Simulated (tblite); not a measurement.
# C5H8F3PS: the cost of one run

The runs use tblite 0.8.0 and PySCF 2.14.0, with density-fitted response routines of our own; the level of theory stands in each step. All values are computed, except where a source is named. Atoms are numbered from 0 throughout.

## Step 1: Starting geometry

18 atoms, charge 0, multiplicity 1; geometry from: force field or distance geometry start.

Bonds of the start (Å): C0–S1 1.83, S1–C2 1.80, C2–P3 1.83, P3–C4 1.80, P3–C5 1.81, C5–F6 1.37, C5–C7 1.34, C7–F8 1.36, C7–F9 1.36, C0–H10 1.10, C0–H11 1.11, C0–H12 1.11, C2–H13 1.12, C2–H14 1.10, C4–H15 1.13, C4–H16 1.13, C4–H17 1.11.

## Step 2: Optimising the geometry with GFN2-xTB

What the job is given:

```
{"job": {"kind": "relax", "xc": "GFN2-xTB", "basis": "xTB"}, "charge": 0, "multiplicity": 1}
C      3.613900    -0.628900     0.043600
S      1.967300    -0.183800     0.696200
C      0.818400    -0.063000    -0.678200
P     -0.884100     0.383400    -0.191800
C     -1.168700     2.017800     0.506900
C     -1.964200    -0.958800     0.352600
F     -1.609200    -1.852600     1.334700
C     -3.167300    -1.105600    -0.210500
F     -4.007100    -2.110400     0.168800
F     -3.598000    -0.261900    -1.193000
H      4.150500    -1.272800     0.758600
H      3.439800    -1.166700    -0.906800
H      4.120900     0.339800    -0.130800
H      1.242600     0.619100    -1.455800
H      0.772900    -1.061900    -1.139800
H     -0.690500     2.210500     1.511800
H     -0.799700     2.865500    -0.138000
H     -2.246000     2.236700     0.659800
```

On the command line:

```
$ OMP_NUM_THREADS=1 python probes_run.py task.json out
```

One launch serves the whole session: the jobs run in the order shown.

**Question.** How long does this first job take on 1 thread of Arm Neoverse N1, shared host, and how much memory does it need?

About 3.5 s, with a peak of 0.18 GiB.
